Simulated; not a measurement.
# Ru7 slab, Ru28 slab: relaxing the atoms and single point

The task, for Ru7 slab, Ru28 slab: 2 runs in a chain (relaxing the atoms and single point).

Method: DFT RPBE, scalar-relativistic, plane waves, PAW.

### 1 The starting structure

Symmetry: P-6m2, No. 187, hexagonal system. Conventional cell: a = 2.706 Å, b = 2.706 Å, c = 30.246 Å, α = 90.00°, β = 90.00°, γ = 120.00°. Ru (site symmetry 3m) is surrounded by 9 Ru at 2.65 to 2.71 Å. Ru (site symmetry 3m) is surrounded by 12 Ru at 2.65 to 2.71 Å. Around Ru (site symmetry -6m2) lie 12 Ru at 2.65 to 2.71 Å.

Structure file:

```cif
data_structure
_symmetry_space_group_name_H-M 'P-6m2'
_symmetry_Int_Tables_number 187
_cell_length_a 2.7060
_cell_length_b 2.7060
_cell_length_c 30.2460
_cell_angle_alpha 90.000
_cell_angle_beta 90.000
_cell_angle_gamma 120.000
_cell_volume 191.80
loop_
_atom_site_label
_atom_site_type_symbol
_atom_site_symmetry_multiplicity
_atom_site_Wyckoff_symbol
_atom_site_fract_x
_atom_site_fract_y
_atom_site_fract_z
_atom_site_occupancy
Ru1 Ru 2 g 0.00000 0.00000 0.28764 1
Ru2 Ru 2 i 0.66667 0.33333 0.35843 1
Ru3 Ru 2 g 0.00000 0.00000 0.42921 1
Ru4 Ru 1 f 0.66667 0.33333 0.50000 1
```

### 2 Relaxing the atoms: Ru7 slab, no spin

input.yaml reads:

```yaml
crystal:
  lattice:
    - [2.706, 0.0, 0.0]
    - [1.353, 2.3434647426, 0.0]
    - [0.0, 0.0, 30.246]
  atoms:
    - { symbol: Ru, position: [0.0, 0.0, 0.287641341] }
    - { symbol: Ru, position: [0.3333333333, 0.3333333333, 0.3584275607] }
    - { symbol: Ru, position: [0.0, 0.0, 0.4292137803] }
    - { symbol: Ru, position: [0.3333333333, 0.3333333333, 0.5] }
    - { symbol: Ru, position: [0.0, 0.0, 0.5707862197] }
    - { symbol: Ru, position: [0.3333333333, 0.3333333333, 0.6415724393] }
    - { symbol: Ru, position: [0.0, 0.0, 0.712358659] }
scf:
  occupations: { method: gaussian, width: 0.1 }
output:
  forces: true
  stress: false
  efg: {}
  write_density: true
  write_potential: true
  elf: true
  volumetric_format: npy
hamiltonian:
  xc: rpbe
efield:
  axis: 3
  dipole_correction: true
kpoints:
  mp_grid: { grid: [16, 16, 1] }
relax:
  f_tol: 0.01
```

Launch:

```
$ dft run input.yaml --threads 8 --pin off --max-ram 20480MiB --backend cpu --events-out ev --progress --plain --runs-dir out
```

The program printed:

```text
Warning: RAYON_NUM_THREADS=8 ignored (pool sized by the plan → 8); use --threads N
Ru: output.efg is read without spin–orbit coupling, which moves field gradients at and beside such atoms by some per cent and up to a factor of two; PAW files take it under magnetization.noncollinear and magnetization.spin_orbit
Engine: dft, x86_64-unknown-linux-gnu
Pseudopotentials: kind: paw
Pseudopotential: Ru, paw, valence charge 16, recommended cutoff 420 eV (normal), Ru.paw
Functional definition: RPBE
  parameter kappa = 0.804
  parameter beta = 0.06672455060314922
  exchange = rpbe_x(kappa = kappa, mu = beta*pi^2/3)
  correlation = pbe_c(beta = beta)
Crystal: 7 atoms, lattice volume = 191.802 Å³
Basis set: ecut = 420 eV, 3791 PW (Γ), exchange–correlation on 40×40×432 points (8 copies of the dense FFT grid, shifted against one another)
Bands: 68, of which v1, the nominal top of the filled ones, is band 56 counted from 1 (55 counted from 0)
Symmetry: 6 space group operations
k-points: 30 of 256 (time reversal used)
Non-local potential: Ru, projectors of the file, l = 0: 3, l = 1: 2, l = 2: 2, l = 3: 1
PAW form: soft (Blöchl's): semilocal exchange-correlation on the pseudo side does not see the compensation charge
PAW frozen core: Ru, regenerated for the run's functional, and the local potential with it (the file was generated under x = pbe(κ = 0.804, μ = 0.2195149727645171), c = pbe(β = 0.06672455060314922))
PAW one-centre angular grid: Ru, 590 points (default); XC on 64 Gauss nodes
Initial density: superposition of atomic densities (neutral atoms: chi_scale 0, normalization atom), corrected by the library's trained network
Initial wavefunctions: pseudopotential atomic-orbital guess
Functional: x = rpbe, c = pbe(β = 0.06672455060314922)
SCF iter   1: F=—  HF=-41199.933994 eV  |F-HF|=—  |Δ(HF+E_count)|=         —  Δρ=1.31e-2  dr2=4.85e0  ethr=1.77e-3  p=0.000 e·Å  D=2.25e-13 V/Å  ΔV_dip=-0.00 eV  dr2_dipole=1.56e-6  V_vac-E_F(+/−)=4.59/4.59 eV  ⟨swp⟩=7.6  Hψ=8330  notcnv=0  defer=7
efield: sawtooth ramp at fractional position 0.9500 (placed from the atoms, in the widest stretch of the axis that holds none; the zero of the levels goes with the place), width 0.1000; the density the first Hamiltonian is built on has a dipole p = 0.000 e·Å; the dipole correction subtracts the counter field D = 2.25e-13 V/Å, which shifts the + side's vacuum level by -0.00 eV against the − side's; the planar-averaged density in the ramp window peaks in size at 9.5e-6 e/Å³
preconditioner: auto → LDOS  [metal: Δε(μ)=0.008 eV  Ē_g=4.836 eV  σ=0.100 eV  W_gap=0.05  n_scr=24 (ndim 8)  ℏωp=20.1 eV  f_vac=0.462  D(μ)=7.58/eV (n_scr^D=24)  β→1.0]
SCF iter   2: F=—  HF=-41199.889345 eV  |F-HF|=—  |Δ(HF+E_count)|=   4.46e-2  Δρ=4.06e-3  dr2=4.36e-2  ethr=1.77e-3  p=-0.000 e·Å  D=-2.43e-5 V/Å  ΔV_dip=0.00 eV  dr2_dipole=1.06e-8  V_vac-E_F(+/−)=4.82/4.82 eV  ⟨swp⟩=1.1  Hψ=2375  notcnv=0  defer=19
SCF iter   3: F=—  HF=-41199.887883 eV  |F-HF|=—  |Δ(HF+E_count)|=   1.46e-3  Δρ=1.54e-3  dr2=2.60e-2  ethr=3.90e-5  p=-0.000 e·Å  D=-7.15e-6 V/Å  ΔV_dip=0.00 eV  dr2_dipole=2.85e-8  V_vac-E_F(+/−)=4.87/4.87 eV  ⟨swp⟩=3.1  Hψ=3868  notcnv=0  defer=60
SCF iter   4: F=—  HF=-41199.886804 eV  |F-HF|=—  |Δ(HF+E_count)|=   1.08e-3  Δρ=4.40e-4  dr2=1.92e-3  ethr=2.32e-5  p=-0.000 e·Å  D=-5.46e-6 V/Å  ΔV_dip=0.00 eV  dr2_dipole=2.09e-9  V_vac-E_F(+/−)=4.88/4.88 eV  ⟨swp⟩=1.1  Hψ=1929  notcnv=0  defer=60
SCF iter   5: F=—  HF=-41199.887206 eV  |F-HF|=—  |Δ(HF+E_count)|=   4.01e-4  Δρ=6.27e-5  dr2=3.73e-5  ethr=1.71e-6  p=-0.000 e·Å  D=-3.38e-6 V/Å  ΔV_dip=0.00 eV  dr2_dipole=2.74e-11  V_vac-E_F(+/−)=4.88/4.88 eV  ⟨swp⟩=1.6  Hψ=2312  notcnv=0  defer=46
SCF iter   6: F=-41199.887214 eV  HF=-41199.887214 eV  |F-HF|=4.51e-7  |Δ(HF+E_count)|=   8.69e-6  Δρ=2.23e-5  dr2=1.19e-6  ethr=2.23e-9  p=-0.000 e·Å  D=-1.52e-6 V/Å  ΔV_dip=0.00 eV  dr2_dipole=2.99e-10  V_vac-E_F(+/−)=4.89/4.89 eV  ⟨swp⟩=14.2  Hψ=20119  notcnv=0
SCF 1 converged in 6 iterations: F = -41199.887214 eV  dr2 = 1.19e-6
  Residual-converged pass: ⟨swp⟩=1.0  Hψ=2161  notcnv=0  max |occ|·‖R‖ = 7.1e-9 eV (tolerance 1.0e-8 eV)  dr2=1.19e-6  dr2_onsite=3.89e-8  max |Δocc| = 3.6e-10
relax step   1: F+E_penalty+E_count = -41199.88721384 eV  Δ(F+E_penalty+E_count) = +0.000e0 eV  max|allowed force component| = 6.928e-1 eV/Å  Δτ_max = 0.0000 Å  (6 SCF iters, dr2 threshold 2.50e-6 eV, accepted)
[... 12 lines left out ...]
relax step   2: F+E_penalty+E_count = -41199.91943924 eV  Δ(F+E_penalty+E_count) = -3.223e-2 eV  max|allowed force component| = 3.210e-1 eV/Å  Δτ_max = 0.0974 Å  (6 SCF iters, dr2 threshold 3.00e-5 eV, accepted)
[... 9 lines left out ...]
relax step   3: F+E_penalty+E_count = -41199.93641474 eV  Δ(F+E_penalty+E_count) = -1.698e-2 eV  max|allowed force component| = 1.886e-2 eV/Å  Δτ_max = 0.0363 Å  (6 SCF iters, dr2 threshold 6.44e-6 eV, accepted)
[... 8 lines left out ...]
relax step   4: F+E_penalty+E_count = -41199.93646305 eV  Δ(F+E_penalty+E_count) = -4.831e-5 eV  max|allowed force component| = 6.894e-3 eV/Å  Δτ_max = 0.0043 Å  (5 SCF iters, accepted)
NSCF: frozen V_eff on 30 k-points
the band table was solved once a step of the walk had ended and its energy, with any forces and stress, was formed, with the checks that follow a solve (10357 applications of the Hamiltonian). They found nothing against the state; the energy, forces and stress were not computed again (output.eigenvalues in the input reference)
WARN: The input density's exchange-correlation potential varies sharply where the density is thin. Do not read a vacuum level from v_tot or v_xc, or from such a field of the output density. On a cell that repeats whose density bears no net charge and no dipole along the vacuum's axis use v_es (v_loc + v_h of the components); under efield.dipole_correction with no amplitude use v_es + v_field, which holds any external_charges[].barrier, or the levels of the report's work_function block, which leave it out; under a non-zero efield.amplitude the vacuum is tilted and has no level; on a cell that repeats and bears such a dipole with no correction it is tilted too, and efield.dipole_correction with no amplitude gives each side of its ramp a level where efield: is served; in a cell that repeats whose density bears a net charge (total_charge, or a fill off its count) it is curved and has none; of a slab under crystal.periodic whose density bears no net charge use v_es, which has a level on each side, short of where the two are joined; of another it falls or rises all the way out and has none; of a slab beside external_charges read slab_vacuum_level instead, which it has where they leave it neutral. The grid or the basis barely resolves most such structure, and the values can differ between equally converged runs; as a rule a tighter scf.convergence.dr2_threshold does not remove it. Where the density itself ripples (under the LDA too) a higher basis.ecutwfc lessens it. The files hold the spikes' plane waves up to the density's cutoff. Files: v_tot and the like, and their columns of v_z.tsv (output.write_potential); v_xc and the like, and their columns of v_comp_z.tsv (output.write_potential_components); where files of the output density stand in their place, no point of their own thin density is over the threshold below, and this is of outcome.potential() and, of a run that writes arrays (npy), the arrays of these names. Measured: with its Gaussian average of σ = 0.25 Å subtracted twice, the exchange-correlation potential is over 0.1 eV at 1039 of the grid points where the equally averaged density (valence and model cores) is under 1e-3 e/Å³, and 0.179 eV at the most among them, at an averaged density of 3.9e-8 e/Å³. See output.write_potential in the manual, Limitations
SCF converged after 5 iterations
Free energy (F): -41199.936463 eV
Harris-Foulkes:  -41199.936463 eV  (|F-HF|=7.73e-8)
Internal energy: -41199.901266 eV  (E = F + TS)
E sigma→0 (E₀):  -41199.918865 eV
Entropy (-TS):   -0.035197 eV (-5.028 meV/atom)
Fermi energy:    9.310725 eV
Dipole field:    D = -0.000006 V/Å  (p = -0.000006 e·Å, saw-weighted, corrected)
Work function:   Φ+ = 4.8368 eV   Φ− = 4.8367 eV
Levels:          The Fermi level and band energies are counted from a zero that moves with the ramp; work functions are not
--- Per-component energies (eV) ---
  E_band       = -1952.800744
  E_kinetic    = 3595.832528
  E_local      = -238804.992407  (includes V_loc(G=0)·N_el)
  E_nonlocal   = 2396.551105
  E_hartree    = 117038.858578
  E_xc         = -1332.382844
  E_vxc        = -1670.404694  (∫ρ·V_xc dr)
  E_paw        = -24275.596652  (= ΣΔE_a)
  E_vpaw       = -1547.594112  (= ΣTr[D̂ρ^β])
  E_aug_tail   = -0.001241  (compensation charges beyond the density's cutoff)
  E_efield     = 0.000000  (sawtooth field / dipole correction)
  E_vefield    = 0.000000  (∫n·V_field dr)
  E_ewald      = 100182.531047
  E_core_change = -0.701379  (= ΣΔE_core)
  E_smearing   = -0.035197  (= −TS)
  E_closure    = 0.000000  (closes the sum)
  Σ components = -41199.936463   (vs F -41199.936463, Δ=0.00e0)
--- Forces (eV/Å), atoms counted from 1 ---
  atom   1  Ru     0.00000000     0.00000000     0.00689385
  atom   2  Ru     0.00000000     0.00000000     0.00053730
  atom   3  Ru    -0.00000000    -0.00000000    -0.00406029
  atom   4  Ru     0.00000000     0.00000000    -0.00000119
  atom   5  Ru     0.00000000    -0.00000000     0.00406258
  atom   6  Ru     0.00000000     0.00000000    -0.00053894
  atom   7  Ru    -0.00000000     0.00000000    -0.00689221
  max |Σ_I F_I| component: 1.09e-6 eV/Å
--- PAW observables at the nuclei: V_zz in 10²¹ V/m², potentials from the cell's mean, atoms counted from 1 ---
  atom   1  Ru V_zz =   +11.642611   η = 0.0000   by run symmetry: allowed
            electrostatic potential = -6790.280435 V   contact ρ = none
  atom   2  Ru V_zz =    -0.344050   η = 0.0000   by run symmetry: allowed
            electrostatic potential = -6789.907119 V   contact ρ = none
  atom   3  Ru V_zz =    -0.352590   η = 0.0000   by run symmetry: allowed
            electrostatic potential = -6790.054433 V   contact ρ = none
  atom   4  Ru V_zz =    -1.349949   η = 0.0000   by run symmetry: allowed
            electrostatic potential = -6790.098692 V   contact ρ = none
  atom   5  Ru V_zz =    -0.352598   η = 0.0000   by run symmetry: allowed
            electrostatic potential = -6790.054485 V   contact ρ = none
  atom   6  Ru V_zz =    -0.344047   η = 0.0000   by run symmetry: allowed
            electrostatic potential = -6789.907236 V   contact ρ = none
  atom   7  Ru V_zz =   +11.642620   η = 0.0000   by run symmetry: allowed
            electrostatic potential = -6790.280603 V   contact ρ = none
--- Band table (eV; the first three rows and the last of 30) ---
  k-point 0: bands = ["-63.9169", "-63.9159", "-63.7662", "-63.7197", "-63.6379", "-63.4373", "-63.4373", "-34.2798", "-34.2144", "-33.9498", "-33.6675", "-33.4813", "-33.4813", "-33.4807", "-33.4807", "-33.3909", "-33.3319", "-33.3319", "-33.2945", "-33.2945", "-33.2581", "-33.2239", "-33.2239", "-33.2082", "-33.0125", "-33.0125", "-33.0125", "-33.0125", "1.5757", "2.0548", "2.8098", "3.2534", "3.2873", "3.5625", "3.6115", "6.4898", "6.4898", "6.5114", "6.5346", "6.5346", "6.5602", "6.6320", "6.6320", "6.7452", "6.7452", "6.7975", "6.9728", "7.0529", "7.0529", "7.2324", "7.2324", "7.3671", "7.3671", "7.6115", "8.2429", "8.2429", "8.6815", "8.6815", "8.8159", "9.2913", "9.2913", "9.8744", "9.8744", "10.0153", "10.2957", "10.2957", "10.4527", "10.4527"]
[... 3 lines left out ...]
--- Relaxed structure (4 steps of the walk, 4 accepted, 0 SCFs on fresh bases) ---
  F+E_penalty+E_count = -41199.93646305 eV   max|allowed force component| = 6.894e-3 eV/Å
  atoms:
    - { symbol: Ru, position: [-3.994354740447262e-17, -3.9650822306656516e-17, 0.2874370542467871] }
    - { symbol: Ru, position: [0.33333333333333337, 0.3333333333333333, 0.35630742834870016] }
    - { symbol: Ru, position: [-4.1271096306032004e-17, -3.9650822306656516e-17, 0.42808302479896077] }
    - { symbol: Ru, position: [0.33333333333333337, 0.3333333333333333, 0.5000000025264542] }
    - { symbol: Ru, position: [-3.803055268607375e-17, -3.9650822306656516e-17, 0.571916972145171] }
    - { symbol: Ru, position: [0.33333333333333337, 0.3333333333333333, 0.6436925737279792] }
    - { symbol: Ru, position: [-3.935809942593649e-17, -3.9650822306656516e-17, 0.7125629442059479] }
```

It took 14 s on 8 threads of Intel Xeon Platinum 8488C (Sapphire Rapids), shared host; peak memory 1.2 GiB.

The steps of the relaxation:

```csv
step,energy from step 1 (eV/cell),largest force component (eV/Å)
1,0.0000,0.6928
2,-0.0322,0.3210
3,-0.0492,0.0189
4,-0.0492,0.0069
```

Step 1 is the start.

A dipole layer in the vacuum cancels the field that periodic copies would set up if the slab's two faces differ.

Density in a lattice plane of the grid's cell (edges 2.71 and 30.25 Å, at 1.000 of the third edge), which holds Ru.

Ten even steps from ' ' (0.00 e/Å³) to '@' (7.93 e/Å³):
```
            
            
            
            
            
@@**..  ..**
    ..::..  
....      ..
==::      ::
    ..::..  
==::      ::
....      ..
    ..::..  
@@**..  ..**
            
            
            
            
            
            
```
Columns run along the first of these edges and rows up along the second, over one cell in 6 and 20 even steps from the bottom left corner. Atoms in the plane (fractional): Ru at (1.00, 0.29), Ru at (1.00, 0.43), Ru at (1.00, 0.57), Ru at (1.00, 0.71).

ELF in the same plane.

Ten even steps from ' ' (0.00) to '@' (0.64):
```
            
            
            
            
::::--==--::
%%@@======@@
==--++##++--
**==========
@@##--==--##
==--++##++--
@@##--==--##
**==========
==--++##++--
%%@@======@@
::::--==--::
            
            
            
            
            
```
Columns run along the first of these edges and rows up along the second, over one cell in 6 and 20 even steps from the bottom left corner. Atoms in the plane (fractional): Ru at (1.00, 0.29), Ru at (1.00, 0.43), Ru at (1.00, 0.57), Ru at (1.00, 0.71).

Both are smooth fields of the valence electrons: close to the nuclei they are not physical.

### 3 Single point

It takes the final geometry of step 2: a supercell is built.

input.yaml reads:

```yaml
crystal:
  lattice:
    - [5.412, 0.0, 0.0]
    - [2.706, 4.6869294852, 0.0]
    - [0.0, 0.0, 30.246]
  atoms:
    - { symbol: Ru, position: [0.5, 0.5, 0.2874370542] }
    - { symbol: Ru, position: [0.5, 0.0, 0.2874370542] }
    - { symbol: Ru, position: [0.0, 0.5, 0.2874370542] }
    - { symbol: Ru, position: [0.0, 0.0, 0.2874370542] }
    - { symbol: Ru, position: [0.1666666667, 0.1666666667, 0.3563074283] }
    - { symbol: Ru, position: [0.1666666667, 0.6666666667, 0.3563074283] }
    - { symbol: Ru, position: [0.6666666667, 0.1666666667, 0.3563074283] }
    - { symbol: Ru, position: [0.6666666667, 0.6666666667, 0.3563074283] }
    - { symbol: Ru, position: [0.5, 0.5, 0.4280830248] }
    - { symbol: Ru, position: [0.5, 0.0, 0.4280830248] }
    - { symbol: Ru, position: [0.0, 0.5, 0.4280830248] }
    - { symbol: Ru, position: [0.0, 0.0, 0.4280830248] }
    - { symbol: Ru, position: [0.1666666667, 0.1666666667, 0.5000000025] }
    - { symbol: Ru, position: [0.1666666667, 0.6666666667, 0.5000000025] }
    - { symbol: Ru, position: [0.6666666667, 0.1666666667, 0.5000000025] }
    - { symbol: Ru, position: [0.6666666667, 0.6666666667, 0.5000000025] }
    - { symbol: Ru, position: [0.5, 0.5, 0.5719169721] }
    - { symbol: Ru, position: [0.5, 0.0, 0.5719169721] }
    - { symbol: Ru, position: [0.0, 0.5, 0.5719169721] }
    - { symbol: Ru, position: [0.0, 0.0, 0.5719169721] }
    - { symbol: Ru, position: [0.1666666667, 0.1666666667, 0.6436925737] }
    - { symbol: Ru, position: [0.1666666667, 0.6666666667, 0.6436925737] }
    - { symbol: Ru, position: [0.6666666667, 0.1666666667, 0.6436925737] }
    - { symbol: Ru, position: [0.6666666667, 0.6666666667, 0.6436925737] }
    - { symbol: Ru, position: [0.5, 0.5, 0.7125629442] }
    - { symbol: Ru, position: [0.5, 0.0, 0.7125629442] }
    - { symbol: Ru, position: [0.0, 0.5, 0.7125629442] }
    - { symbol: Ru, position: [0.0, 0.0, 0.7125629442] }
  defects:
    - { substitution: { at: 24, symbol: Ru_h } }
    - { substitution: { at: 25, symbol: Ru_h } }
    - { substitution: { at: 26, symbol: Ru_h } }
    - { substitution: { at: 27, symbol: Ru_h } }
    - { substitution: { at: 20, symbol: Ru_h } }
    - { substitution: { at: 21, symbol: Ru_h } }
    - { substitution: { at: 22, symbol: Ru_h } }
    - { substitution: { at: 23, symbol: Ru_h } }
    - { substitution: { at: 12, symbol: Ru_h } }
    - { substitution: { at: 13, symbol: Ru_h } }
    - { substitution: { at: 14, symbol: Ru_h } }
    - { substitution: { at: 15, symbol: Ru_h } }
scf:
  occupations: { method: gaussian, width: 0.1 }
output:
  forces: true
  stress: false
  core_levels: { shells: { Ru_h: "3d" }, counted_from: fermi_level }
hamiltonian:
  xc: rpbe
efield:
  axis: 3
  dipole_correction: true
kpoints:
  mp_grid: { grid: [8, 8, 1] }
```

Launch:

```
$ dft run input.yaml --threads 8 --pin off --max-ram 20480MiB --backend cpu --events-out ev --progress --plain --runs-dir out
```

The program printed, cut to the lines that bear on the results:

```text
Warning: RAYON_NUM_THREADS=8 ignored (pool sized by the plan → 8); use --threads N
[...]
[... 3 set-up lines as earlier in the session ...]
[...]
Crystal: 28 atoms, lattice volume = 767.210 Å³
Basis set: ecut = 420 eV, 14855 PW (Γ), exchange–correlation on 80×80×432 points (8 copies of the dense FFT grid, shifted against one another)
Bands: 269, of which v1, the nominal top of the filled ones, is band 224 counted from 1 (223 counted from 0)
Symmetry: 24 space group operations
Space group: P3m1 (ITA 156), of the structure as read, at distance tolerance 9.2e-5 Å
k-points: 10 of 64 (time reversal used)
[...]
  atom   7  Ru      -0.00000000    -0.00000000     0.00042719
  atom   8  Ru       0.00000000    -0.00000000     0.00042719
[...]
--- Band table (eV; the first three rows and the last of 10) ---
[...]
--- Core levels from the Fermi level (as output.core_levels.counted_from types it; a hole's nearest image at 5.4 Å) ---
  the holes have no spin: the levels are from a Fermi level or over no gap that is told, and spin could raise a moment that the run has not. Unless the cell is a magnet or has open f shells, set output.core_levels.add_spin: always
  atom         alike  shell      binding/eV   shift/eV difference/eV images/eV   SCF
  Ru_h 12          4     3d         279.332     +0.000       279.332         –    12
  Ru_h 20          4     3d         279.529     +0.197       279.529         –    12
  Ru_h 24          4     3d         279.008     -0.324       279.008         –    12
  the dataset of Ru_h with a 3d hole: scattering error 0.002 eV; free atom: scalar-relativistic, large and small components
  the two lines of Ru_h's 3d: 3d3/2 +2.497 eV and 3d5/2 -1.665 eV off its levels, 2 : 3 in strength
```

Wall time 2.1 min (8 threads of Intel Xeon Platinum 8488C (Sapphire Rapids), shared host); peak memory 7.5 GiB.

### 4 The runs side by side

```
step     system   k mesh  energy (eV)  gap on the mesh (eV)     time
   2   Ru7 slab  16×16×1   -41199.919                  0.00     14 s
   3  Ru28 slab    8×8×1  -164799.675                  0.00  2.1 min
```

Totals of different systems or levels have different zeros; only balanced differences at one level mean anything.

The values hold for the settings typed; their convergence was not tested in this session.
